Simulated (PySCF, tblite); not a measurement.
# C3H11BrO2Si2: geometry, infrared bands and NMR shifts

Aim: predict the infrared bands and NMR shifts of C3H11BrO2Si2 (`CCOC[Si@@H](Br)O[SiH3]`).

Computed with tblite 0.8.0 and PySCF 2.14.0, with density-fitted response routines of our own, on a single molecule in the gas phase. Atoms are numbered from 0 throughout.

### Step 1. Starting geometry

19 atoms, charge 0, multiplicity 1; geometry from: force field or distance geometry start.

Bonds of the start (Å): C0–C1 1.50, C1–O2 1.42, O2–C3 1.42, C3–Si4 1.90, Si4–Br5 2.21, Si4–O6 1.66, O6–Si7 1.65, C0–H8 1.10, C0–H9 1.10, C0–H10 1.08, C1–H11 1.10, C1–H12 1.09, C3–H13 1.10, C3–H14 1.10, Si4–H15 1.48, Si7–H16 1.49, Si7–H17 1.47, Si7–H18 1.49.

### Step 2. Optimising the geometry with GFN2-xTB

Job settings and geometry (Å):

```
{"job": {"kind": "relax", "xc": "GFN2-xTB", "basis": "xTB"}, "charge": 0, "multiplicity": 1}
C      1.754500     1.748700    -1.501800
C      1.854700     0.497500    -0.674100
O      0.553600    -0.005000    -0.412300
C      0.563100    -1.193300     0.370100
Si    -1.125800    -1.929000     0.821700
Br    -0.800700    -3.710100     2.097600
O     -2.107000    -0.877700     1.641000
Si    -2.624800     0.686300     1.498600
H      1.154500     2.504700    -0.978900
H      1.232500     1.539700    -2.442800
H      2.731000     2.165800    -1.718200
H      2.351100     0.717600     0.287500
H      2.437400    -0.260800    -1.192700
H      1.137800    -1.965400    -0.165900
H      1.085900    -0.976400     1.318400
H     -1.830800    -2.378400    -0.401300
H     -3.196300     0.896000     0.143700
H     -1.498500     1.602100     1.730000
H     -3.682000     0.946900     2.513200
```

The run is started by

```console
$ OMP_NUM_THREADS=1 python probes_run.py task.json out
```

The driver reads the jobs from task.json and runs them one after another.

The log of the run:

```text
step      E/eV     max force
  0    -757.95136    1.328
  1    -758.01270    0.627
  2    -758.04634    0.558
  3    -758.07443    0.474
  4    -758.10246    0.409
  5    -758.12166    0.361
  6    -758.13715    0.311
  7    -758.14815    0.265
  8    -758.15455    0.227
  9    -758.15853    0.161
 10    -758.16223    0.152
 11    -758.16709    0.253
 12    -758.17263    0.266
 13    -758.17747    0.165
 14    -758.18095    0.128
 15    -758.18363    0.129
 16    -758.18594    0.146
 17    -758.18770    0.106
 18    -758.18893    0.113
 19    -758.19018    0.124
 20    -758.19196    0.120
 21    -758.19440    0.138
 22    -758.19729    0.147
 23    -758.20017    0.132
 24    -758.20276    0.139
 25    -758.20508    0.130
 26    -758.20724    0.113
 27    -758.20919    0.129
 28    -758.21105    0.104
 29    -758.21287    0.125
 30    -758.21442    0.108
 31    -758.21546    0.058
 32    -758.21610    0.051
 33    -758.21663    0.054
 34    -758.21723    0.056
 35    -758.21784    0.050
 36    -758.21832    0.049
 37    -758.21869    0.043
 38    -758.21902    0.043
 39    -758.21935    0.041
 40    -758.21969    0.047
 41    -758.22001    0.039
 42    -758.22025    0.040
 43    -758.22046    0.037
 44    -758.22067    0.033
 45    -758.22085    0.029
 46    -758.22097    0.024
 47    -758.22104    0.017
 48    -758.22109    0.020
 49    -758.22116    0.024
 50    -758.22125    0.025
 51    -758.22133    0.021
 52    -758.22141    0.021
 53    -758.22150    0.020
 54    -758.22161    0.025
 55    -758.22178    0.032
 56    -758.22199    0.030
 57    -758.22220    0.030
 58    -758.22237    0.028
 59    -758.22257    0.033
 60    -758.22285    0.043
 61    -758.22321    0.045
 62    -758.22357    0.041
 63    -758.22391    0.040
 64    -758.22422    0.037
 65    -758.22453    0.036
 66    -758.22479    0.033
 67    -758.22498    0.036
 68    -758.22513    0.032
 69    -758.22529    0.034
 70    -758.22548    0.022
 71    -758.22560    0.024
 72    -758.22571    0.020
 73    -758.22579    0.021
 74    -758.22589    0.024
 75    -758.22600    0.023
 76    -758.22611    0.024
 77    -758.22621    0.022
 78    -758.22627    0.017
 79    -758.22632    0.018
 80    -758.22636    0.017
 81    -758.22642    0.017
 82    -758.22649    0.018
 83    -758.22655    0.020
 84    -758.22660    0.015
 85    -758.22663    0.011
 86    -758.22666    0.015
 87    -758.22670    0.021
 88    -758.22678    0.025
 89    -758.22687    0.023
 90    -758.22695    0.023
 91    -758.22702    0.022
 92    -758.22711    0.028
 93    -758.22724    0.036
 94    -758.22743    0.038
 95    -758.22767    0.040
 96    -758.22793    0.040
 97    -758.22822    0.039
 98    -758.22858    0.053
 99    -758.22895    0.050
100    -758.22921    0.031
101    -758.22933    0.027
102    -758.22940    0.024
103    -758.22947    0.018
104    -758.22954    0.027
105    -758.22961    0.019
106    -758.22967    0.021
107    -758.22973    0.022
108    -758.22985    0.027
109    -758.23002    0.030
110    -758.23023    0.033
111    -758.23040    0.035
112    -758.23052    0.029
113    -758.23062    0.025
114    -758.23076    0.027
115    -758.23095    0.037
116    -758.23119    0.041
117    -758.23143    0.041
118    -758.23171    0.047
119    -758.23205    0.049
120    -758.23254    0.054
121    -758.23322    0.076
122    -758.23387    0.082
123    -758.23492    0.088
124    -758.23606    0.079
125    -758.23703    0.081
126    -758.23774    0.056
127    -758.23788    0.079
128    -758.23831    0.055
129    -758.23875    0.051
130    -758.23907    0.035
131    -758.23940    0.057
132    -758.23965    0.042
133    -758.23985    0.034
134    -758.24013    0.035
135    -758.24032    0.030
136    -758.24049    0.033
137    -758.24060    0.031
138    -758.24071    0.029
139    -758.24082    0.024
140    -758.24095    0.027
141    -758.24110    0.033
142    -758.24128    0.044
143    -758.24151    0.041
144    -758.24180    0.042
145    -758.24210    0.039
146    -758.24237    0.045
147    -758.24265    0.051
148    -758.24300    0.047
149    -758.24336    0.043
150    -758.24366    0.046
151    -758.24388    0.032
152    -758.24404    0.024
153    -758.24417    0.023
154    -758.24431    0.030
155    -758.24444    0.032
156    -758.24457    0.029
157    -758.24469    0.033
158    -758.24480    0.029
159    -758.24490    0.028
160    -758.24502    0.028
161    -758.24517    0.034
162    -758.24540    0.041
163    -758.24572    0.047
164    -758.24611    0.051
165    -758.24649    0.058
166    -758.24690    0.059
167    -758.24738    0.068
168    -758.24796    0.076
169    -758.24868    0.075
170    -758.24949    0.067
171    -758.25008    0.058
172    -758.25053    0.069
173    -758.25019    0.092
174    -758.25095    0.033
175    -758.25106    0.028
176    -758.25120    0.022
177    -758.25130    0.025
178    -758.25141    0.028
179    -758.25148    0.026
180    -758.25154    0.016
181    -758.25157    0.015
182    -758.25160    0.014
183    -758.25163    0.014
184    -758.25167    0.017
185    -758.25170    0.022
186    -758.25174    0.016
187    -758.25176    0.010
```

Step by step: (not every step is listed)

```
step  energy from step 0 (eV)  largest force (eV/Å)
   0                   0.0000                1.3281
   1                  -0.0613                0.6270
   2                  -0.0950                0.5580
   3                  -0.1231                0.4745
   4                  -0.1511                0.4092
   5                  -0.1703                0.3607
   6                  -0.1858                0.3112
   7                  -0.1968                0.2649
   8                  -0.2032                0.2274
  25                  -0.2537                0.1302
  42                  -0.2689                0.0397
  59                  -0.2712                0.0326
  76                  -0.2747                0.0245
  93                  -0.2759                0.0362
 110                  -0.2789                0.0328
 127                  -0.2865                0.0794
 144                  -0.2904                0.0420
 161                  -0.2938                0.0345
 178                  -0.3000                0.0284
 182                  -0.3002                0.0142
 183                  -0.3003                0.0140
 184                  -0.3003                0.0166
 185                  -0.3003                0.0217
 186                  -0.3004                0.0157
 187                  -0.3004                0.0098
```

Close pairs (by a distance rule), those that changed most:

| bond | before (Å) | after (Å) | change (Å) |
| --- | --- | --- | --- |
| Si4–O6 | 1.655 | 1.601 | -0.054 |
| Si4–H15 | 1.481 | 1.449 | -0.032 |
| Si7–H18 | 1.488 | 1.458 | -0.030 |
| Si7–H16 | 1.485 | 1.456 | -0.029 |
| C0–C1 | 1.504 | 1.519 | +0.015 |
| Si4–Br5 | 2.215 | 2.200 | -0.015 |
| C1–H12 | 1.088 | 1.102 | +0.014 |
| O2–C3 | 1.423 | 1.410 | -0.012 |

The final coordinates are the input of the step that follows.

### Step 3. Harmonic vibrations with GFN2-xTB

Job settings and geometry (Å):

```
{"job": {"kind": "ir", "xc": "GFN2-xTB", "basis": "xTB"}, "charge": 0, "multiplicity": 1}
C      1.296313     1.796432    -1.326354
C      1.636198     0.524157    -0.569602
O      0.440485    -0.166936    -0.281248
C      0.635089    -1.376609     0.417195
Si    -1.120257    -2.025887     0.722105
Br    -1.068113    -3.402335     2.437646
O     -2.057866    -0.803884     1.160315
Si    -2.113182     0.836020     1.210341
H      0.649163     2.425627    -0.720935
H      0.776913     1.549619    -2.248581
H      2.206250     2.340052    -1.564680
H      2.162698     0.760089     0.368635
H      2.295983    -0.119174    -1.173176
H      1.247403    -2.070785    -0.175767
H      1.182598    -1.194003     1.355129
H     -1.728547    -2.712616    -0.400104
H     -2.066020     1.318455    -0.162586
H     -0.986127     1.298182     2.015330
H     -3.398785     1.032847     1.870219
```

The log of the run:

```text
mode    cm-1     km/mol
  1      28.3      3.20
  2      44.8      2.30
  3      60.1      2.78
  4      72.1      3.74
  5      96.0      1.88
  6     127.9      5.72
  7     141.5      5.11
  8     155.2      4.04
  9     184.1     12.24
 10     208.7      0.87
 11     249.1     14.71
 12     314.2     28.48
 13     419.8      7.98
 14     463.7     24.49
 15     590.5     42.00
 16     605.9     61.81
 17     623.5     10.65
 18     653.6    272.83
 19     695.8    237.57
 20     763.0    165.18
 21     773.4    149.92
 22     789.5    174.83
 23     802.1    221.63
 24     818.1    304.09
 25     842.6      9.92
 26     917.3     12.69
 27    1058.7     36.76
 28    1078.3    430.74
 29    1105.4     89.04
 30    1134.8     74.62
 31    1151.3      6.38
 32    1197.2     28.33
 33    1255.5      3.47
 34    1291.1      0.50
 35    1351.6     12.36
 36    1402.0     13.53
 37    1474.8      3.59
 38    1490.3     11.13
 39    1494.2      1.74
 40    1499.4      0.61
 41    2280.2    274.19
 42    2306.7    260.74
 43    2320.7    199.47
 44    2369.5    252.74
 45    2832.6     76.52
 46    2842.4     60.39
 47    2873.2     34.32
 48    2879.5     81.04
 49    3045.2     24.33
 50    3046.9     19.92
 51    3049.1     29.43
```

Which atoms move in the most intense modes:

```csv
cm⁻¹,km/mol,atoms
654,272.8,"H15 50 %, O6 11 %, H18 11 %"
696,237.6,"H15 51 %, Si4 19 %"
802,221.6,"H13 21 %, H14 21 %, C3 15 %, H18 12 %"
818,304.1,"H18 19 %, H17 16 %, H16 14 %, Si7 13 %"
1078,430.7,"O6 60 %, Si4 14 %"
2280,274.2,H17 94 %
2307,260.7,H18 93 %
2370,252.7,H15 97 %
```

### Step 4. Shielding tensors: PBE0/pcSseg-1

The job, as its differences from that of step 3:

```diff
@@ -1,2 +1,2 @@
-{"job": {"kind": "ir", "xc": "GFN2-xTB", "basis": "xTB"}, "charge": 0, "multiplicity": 1}
+{"job": {"kind": "nmr", "xc": "PBE0", "basis": "pcSseg-1"}, "charge": 0, "multiplicity": 1}
 C      1.296313     1.796432    -1.326354
```

Method: GIAO PBE0/pcSseg-1 NMR shielding, non-relativistic, gas phase.

The log of the run:

```text
coarse grid: 73248 points
cycle   1  E = -3423.3025417977  dE = -3.504e-01  |g| = 1.135e+00  |ddm| = 3.932e+00
cycle   2  E = -3423.0481741645  dE =  2.544e-01  |g| = 1.516e+00  |ddm| = 1.898e+00
cycle   3  E = -3423.4512575141  dE = -4.031e-01  |g| = 2.686e-01  |ddm| = 1.449e+00
cycle   4  E = -3423.4632280276  dE = -1.197e-02  |g| = 5.684e-02  |ddm| = 2.162e-01
cycle   5  E = -3423.4638086865  dE = -5.807e-04  |g| = 2.127e-02  |ddm| = 6.058e-02
cycle   6  E = -3423.4638934791  dE = -8.479e-05  |g| = 6.218e-03  |ddm| = 2.006e-02
cycle   7  E = -3423.4638995820  dE = -6.103e-06  |g| = 1.602e-03  |ddm| = 4.988e-03
final grid: 152064 points
cycle   8  E = -3423.4639625624  dE =  2.358e-07  |g| = 2.026e-03  |ddm| = 2.775e-03
cycle   9  E = -3423.4639617993  dE =  7.631e-07  |g| = 2.918e-03  |ddm| = 3.217e-03
cycle  10  E = -3423.4639633153  dE = -1.516e-06  |g| = 2.564e-04  |ddm| = 1.981e-03
cycle  11  E = -3423.4639633290  dE = -1.375e-08  |g| = 1.584e-05  |ddm| = 2.199e-04
cycle  12  E = -3423.4639633291  dE = -5.184e-11  |g| = 3.234e-06  |ddm| = 1.917e-05
converged SCF energy = -3423.4639633291

GIAO shielding tensors (ppm)
atom      isotropic    diamagn.    paramagn.     s11        s22        s33       span
  0 C      168.629     248.220     -79.591    153.101    167.927    184.858     31.757
  1 C      111.543     245.630    -134.087     75.132     92.882    166.616     91.484
  2 O      304.612     403.609     -98.997    276.076    303.365    334.395     58.319
  3 C      117.688     253.259    -135.571     83.560     94.788    174.718     91.158
  4 Si     359.876     877.874    -517.998    331.033    352.131    396.463     65.430
  5 Br    2571.662    3124.376    -552.713   2253.127   2596.351   2865.510    612.384
  6 O      297.956     401.061    -103.105    251.643    303.231    338.995     87.352
  7 Si     386.497     879.827    -493.330    354.286    360.704    444.502     90.216
  8 H       30.202      31.816      -1.614     25.972     29.646     34.988      9.016
  9 H       30.170      30.806      -0.636     26.509     28.379     35.622      9.113
 10 H       30.648      27.994       2.654     26.528     27.545     37.873     11.345
 11 H       28.145      31.939      -3.794     24.312     27.598     32.526      8.214
 12 H       28.122      30.967      -2.845     23.865     27.596     32.905      9.040
 13 H       28.248      31.302      -3.054     24.441     27.973     32.331      7.889
 14 H       28.198      32.541      -4.342     24.154     27.599     32.841      8.687
 15 H       26.094      28.397      -2.303     21.869     24.221     32.193     10.324
 16 H       26.581      32.078      -5.497     22.835     26.008     30.899      8.063
 17 H       26.710      31.939      -5.229     23.827     25.503     30.799      6.973
 18 H       26.649      28.406      -1.757     22.446     25.124     32.376      9.930
```

Run time: 75 s. Hardware: 1 thread of Arm Neoverse V1, shared host; peak memory 1 GiB.

The references, computed at this level on geometries of the same kind, shield at (ppm): 1H TMS 31.72, 13C TMS 186.9, 29Si TMS 349.2, 17O H2O 336.1, 79Br HBr 2622. Their shielding less the atom's gives the shift. The references are single molecules in the gas phase, so shifts against H2O, NH3, PH3, H3PO4 or CFCl3 are not on the usual liquid scales and can be off by tens of ppm. Atoms listed in one row are averaged.

```
        atoms                                environment  σ (ppm)  δ (ppm)  δ scaled to CDCl3
           C1                        sp3 CH2 bonded to O    111.5     75.4               71.7
           C3                 sp3 CH2 bonded to O and Si    117.7     69.2               65.7
           C0                              methyl carbon    168.6     18.3               15.9
          H15   hydrogen on a silicon bonded to C, Br, O    26.09     5.62                  –
H16, H17, H18          hydrogen on a silicon bonded to O    26.65     5.07                  –
          H12         hydrogen on an sp3 CH2 bonded to O    28.12     3.59               3.49
          H11         hydrogen on an sp3 CH2 bonded to O    28.15     3.57               3.47
          H14  hydrogen on an sp3 CH2 bonded to O and Si    28.20     3.52               3.42
          H13  hydrogen on an sp3 CH2 bonded to O and Si    28.25     3.47               3.38
  H8, H9, H10                hydrogen on a methyl carbon    30.34     1.38               1.40
           O6                      oxygen bonded to 2 Si    298.0     38.1                  –
           O2                               ether oxygen    304.6     31.5                  –
          Si4              silicon bonded to C, Br, O, H    359.9    -10.7                  –
          Si7                   silicon bonded to O, 3 H    386.5    -37.3                  –
          Br5                       bromine bonded to Si     2572       50                  –
```

The scaled column applies a straight-line fit of computed shieldings to shifts measured in CDCl3, with any fitted terms for Cl, Br or S neighbours (root-mean-square error 0.16 ppm for H, 1.9 ppm for C).

The run also stored atomic charges by several schemes (e):

```csv
atoms,Mulliken,IAO,Hirshfeld,ESP fit
C0,-0.28,-0.42,-0.12,-0.29
C1,0.01,-0.04,0.01,0.13
O2,-0.55,-0.39,-0.12,-0.13
C3,-0.27,-0.36,-0.09,-0.25
Si4,1.08,1.11,0.40,0.25
Br5,-0.39,-0.28,-0.12,-0.14
O6,-0.73,-0.88,-0.30,-0.34
Si7,0.75,0.88,0.38,0.61
```

Mayer bond orders: C0–C1 1.07, C1–O2 0.90, O2–C3 0.89, C3–Si4 0.88, Si4–Br5 0.93, Si4–O6 1.02, O6–Si7 0.86.

The fields below are evaluated on a grid from the run's orbitals.

Frontier orbitals at PBE0/pcSseg-1, with the share of their density that lies nearest to each atom:

```csv
orbital,energy (eV),lies on
HOMO,-7.84,"O2 56 %; H11, H12, H13 about 8 % each"
LUMO,0.22,"H16, H17, H18 about 13 % each; Si7 14 %; O6 12 %"
```

ELF in a plane through or near 8 of the atoms.

Ten even steps from ' ' (0.00) to '@' (1.00):
```
                                                        
                                                        
                                  ..==**++              
                                ..**@@@@@@##..          
                          ..::::--@@@@@@@@@@==          
              ..====      ==##**  --@@@@@@%%--          
              ##@@@@@@    ==##--%%##..++::              
        ..::..##@@@@@@==    --::::::==++--              
      ::@@@@@@**%%@@**    ..    ==%%##%%%%==            
      **@@@@@@##..##++..**%%**  ::##%%%%##..            
      ..%%@@%%==##**..********..--::..::::..--++==..    
              ..++**::++**%%**++@@--....######%%##--    
              **@@@@@@--..==..::@@##::**%%--==%%%%==..  
              %%@@@@@@..--%%@@%%==::::++##--==%%%%==..  
              ::**##::  **@@@@@@..    ==##%%%%%%**::    
                        --@@@@##      --**##**++--      
                            ..          ::--::..        
                                                        
                                                        
                                                        
```
The map spans 12.7 Å across and 11.3 Å up, centred on the molecule. Atoms in the plane (x, y in Å): C1 (-1.7, -0.6), O2 (-0.4, -0.4), C3 (0.5, -1.5), Si7 (1.5, 2.0), H8 (-2.2, 1.4), H10 (-3.6, 0.4), H12 (-2.1, -1.6), H18 (2.5, 3.0).

log10 of the density (e/Å³) in the same plane.

Values, 10 rows by 14 columns:
```
-4.0 -4.0 -4.0 -4.0 -4.0 -4.0 -4.0 -4.0 -4.0 -3.9 -3.9 -4.0 -4.0 -4.0
-4.0 -4.0 -4.0 -4.0 -4.0 -4.0 -3.7 -3.1 -2.5 -2.1 -2.2 -3.1 -4.0 -4.0
-4.0 -4.0 -4.0 -3.7 -3.1 -3.1 -2.4 -1.5 -0.9 -0.2 -0.6 -2.2 -3.5 -4.0
-4.0 -4.0 -2.9 -2.0 -0.9 -1.2 -1.8 -0.6  1.4 -0.2 -1.0 -2.5 -3.7 -4.0
-4.0 -3.3 -1.4 -0.4  0.2 -0.4 -1.3 -1.2 -0.5  0.6 -0.1 -1.9 -3.6 -4.0
-4.0 -3.4 -1.6 -0.7 -0.1  0.5  0.7  0.1 -0.6 -0.3 -0.6 -1.1 -1.6 -3.0
-4.0 -4.0 -3.2 -2.1 -0.3  0.0 -0.7  0.6  0.0 -0.4 -0.1  0.2 -0.7 -2.2
-4.0 -4.0 -4.0 -3.0 -1.8 -1.7 -1.2 -0.2 -1.3 -1.5 -0.6 -0.3 -1.1 -2.5
-4.0 -4.0 -4.0 -4.0 -3.8 -3.4 -2.8 -2.4 -2.9 -2.8 -2.1 -1.9 -2.5 -3.0
-4.0 -4.0 -4.0 -4.0 -4.0 -4.0 -4.0 -4.0 -4.0 -4.0 -4.0 -3.9 -3.2 -3.0
```
The map spans 12.7 Å across and 11.3 Å up, centred on the molecule. Atoms in the plane (x, y in Å): C1 (-1.7, -0.6), O2 (-0.4, -0.4), C3 (0.5, -1.5), Si7 (1.5, 2.0), H8 (-2.2, 1.4), H10 (-3.6, 0.4), H12 (-2.1, -1.6), H18 (2.5, 3.0).

On the surface of density 0.002 e/bohr³ the electrostatic potential runs from -0.92 V near O6 to 1.23 V near H16.

### Step 5. Summary of results

| quantity | value |
| --- | --- |
| strongest single infrared mode (GFN2-xTB) | 1078 cm⁻¹, 431 km/mol |
| zero-point energy (GFN2-xTB) | 84.7 kcal/mol |
| 13C shifts against TMS (PBE0/pcSseg-1) | 75.4, 69.2, 18.3 ppm |
| 1H shifts against TMS (PBE0/pcSseg-1, means over atoms taken as alike) | 5.62, 5.07, 3.59, 3.57, 3.52, 3.47, 1.38 ppm |
| 17O shifts against H2O (PBE0/pcSseg-1) | 38.1, 31.5 ppm |
| 29Si shifts against TMS (PBE0/pcSseg-1) | -10.7, -37.3 ppm |
| 79Br shifts against HBr (PBE0/pcSseg-1) | 50 ppm |
| surface potential, least and greatest | -0.92 V and 1.23 V |

What this shows: Over 187 steps the energy fell by 0.300 eV; of the close pairs, Si4–O6 changed most, 1.655 to 1.601 Å. No mode is imaginary among the 51: a minimum at this level. The strongest single mode, at 1078 cm⁻¹, moves mainly O6. GFN2-xTB is a fitted tight-binding method: band positions and strengths are rough. Its intensities can rank the bands wrongly. At PBE0/pcSseg-1: Shielding is most anisotropic at Br5 (span 612 ppm, paramagnetic term -553 ppm). Spin-orbit coupling is left out, which matters for shieldings and couplings at and beside the heavy atoms.
